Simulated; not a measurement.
# LaAl2Cl: one candidate of a structure search, part 2 of 2

Where does this trial cell of LaAl2Cl go when cell and atoms are let free?

DFT PBE, scalar-relativistic, plane waves, PAW. Earlier steps stand in the parts before.

### Step 4. Final relaxation

The end of the coarse run is made exact in the group found at a tolerance of 0.06 Å and reduced to its primitive cell.

input.yaml

```yaml
crystal:
  lattice:
    - [4.8068870071, 0.0, 0.0]
    - [-2.4034435036, 4.1628862613, 0.0]
    - [0.0, 0.0, 5.3928159165]
  atoms:
    - { symbol: La, position: [0.0, 0.0, 0.0] }
    - { symbol: Al, position: [0.3333333333, 0.6666666667, 0.5] }
    - { symbol: Al, position: [0.6666666667, 0.3333333333, 0.5] }
    - { symbol: Cl, position: [0.0, 0.0, 0.5] }
basis:
  ecutwfc: 420
kpoints:
  mp_grid: { grid: [12, 12, 10] }
hamiltonian:
  xc: pbe
scf:
  occupations: { method: gaussian, width: 0.1 }
output:
  forces: true
  stress: true
  eigenvalues: true
relax:
  adjacent_minimum: "off"
  f_tol: 0.01
  max_steps: 80
  cell: { stress_tol: 0.05 }
```

The run is started by

```sh
$ dft run input.yaml --threads 1 --pin off --max-ram 2048MiB --backend cpu --events-out ev --progress --plain --runs-dir out
```

Output (excerpt; [...] marks lines left out):

```text
Warning: RAYON_NUM_THREADS=1 ignored (pool sized by the plan → 1); use --threads N
[...]
Pseudopotentials: kind: paw
Pseudopotential: La, paw, valence charge 11, recommended cutoff 420 eV (normal), La.paw
Pseudopotential: Al, paw, valence charge 3, recommended cutoff 420 eV (normal), Al.paw
Pseudopotential: Cl, paw, valence charge 7, recommended cutoff 420 eV (normal), Cl.paw
Functional definition: PBE
[...]
Crystal: 4 atoms, lattice volume = 107.913 Å³
Basis set: ecut = 420 eV, 2071 PW (Γ), exchange–correlation on 72×72×80 points (8 copies of the dense FFT grid, shifted against one another)
Bands: 16, of which v1, the nominal top of the filled ones, is band 12 counted from 1 (11 counted from 0)
Symmetry: 24 space group operations
Space group: P6/mmm (ITA 191), of the structure as read, at distance tolerance 4.8e-5 Å
k-points: 114 of 1440
[...]
       -0.000000       0.000000       0.000524
  P = ⅓ Tr σ = 0.0024 GPa (0.024 kbar)
--- Band table (eV; the first three rows and the last of 114) ---
  k-point 0: bands = ["-26.4836", "-10.8800", "-10.5847", "-10.0537", "-10.0537", "0.6324", "0.6324", "1.0000", "1.7693", "5.9025", "5.9025", "6.6210", "7.2143", "7.2968", "8.1322", "8.1322"]
[...]
--- Relaxed structure (4 steps of the walk, 4 accepted, 1 SCFs on fresh bases) ---
  F+E_penalty+E_count = -8405.17720053 eV   max|allowed force component| = 2.336e-16 eV/Å   (the final SCF, on the basis selected at the relaxed cell)
  cell:  # Å, volume = 109.3756 Å³
    - [4.8451886043021, 2.909756444307276e-11, 0.0]
    - [-2.422594302176249, 4.196056417437938, 0.0]
    - [0.0, 0.0, 5.379828432285604]
  atoms:
    - { symbol: La, position: [4.4482878945216887e-35, 6.746876227598605e-36, 0.0] }
    - { symbol: Al, position: [0.3333333333333332, 0.6666666666666667, 0.5000000000000001] }
    - { symbol: Al, position: [0.6666666666666666, 0.3333333333333333, 0.5000000000000001] }
    - { symbol: Cl, position: [-1.4094455387053329e-35, -4.5300454672992655e-35, 0.5000000000000001] }
```

It took 79 s on 1 thread of Arm Neoverse V1, shared host; peak memory 0.5 GiB.

Relaxation path:

| step | E - E(step 1) (eV/cell) | largest force component (eV/Å) | pressure (GPa) | volume (Å³) |
| --- | --- | --- | --- | --- |
| 1 | 0.0000 | 0.0000 | 0.39 | 107.91 |
| 2 | -0.0041 | 0.0000 | 0.11 | 109.08 |
| 3 | -0.0041 | 0.0000 | -0.02 | 109.43 |
| 4 | -0.0041 | 0.0000 | 0.00 | 109.38 |
| 5 | -0.0043 | 0.0000 | 0.00 | 109.38 |

Step 1 is the start. Step 5 repeats the geometry before it on a plane-wave basis chosen anew for that cell, so its energy need not be comparable with the rows above.

|  | before | after | change |
| --- | --- | --- | --- |
| a (Å) | 4.807 | 4.845 | +0.8 % |
| b (Å) | 4.807 | 4.845 | +0.8 % |
| c (Å) | 5.393 | 5.380 | -0.2 % |
| volume (Å³/atom) | 26.98 | 27.34 | +1.4 % |
| shortest distance (Å) | 2.696 | 2.690 | -0.2 % |
| space group (0.01 Å) | P6/mmm | P6/mmm | same |

Forces and stress were held to the start's 24 operations: a distortion of lower symmetry was not tested.

### Step 5. What came out

This closing draws on all 2 parts. Changes of volume or cell count from the first structure of part 1.

| quantity | value |
| --- | --- |
| symmetry at the end (tolerance 0.05 Å) | space group P6/mmm (No. 191) |
| conventional cell | a = 4.845 Å, b = 4.845 Å, c = 5.380 Å, α = 90.00°, β = 90.00°, γ = 120.00° |
| volume | 27.34 Å³/atom |
| energy over the elements (uncorrected; H, N, O, F and Cl as molecules) | -0.16 eV/atom |
| gap on the mesh | none (metal) |

What this shows: The space group P6/mmm (No. 191) is kept, and the volume per atom grows by 24.6 % from the first guess. It lies below the elements, which doesn't yet make it stable: competing phases were not computed in this session. No finished test with a distortion of lower symmetry is shown, so the end may be a saddle point. Spin-orbit coupling is left out for La.
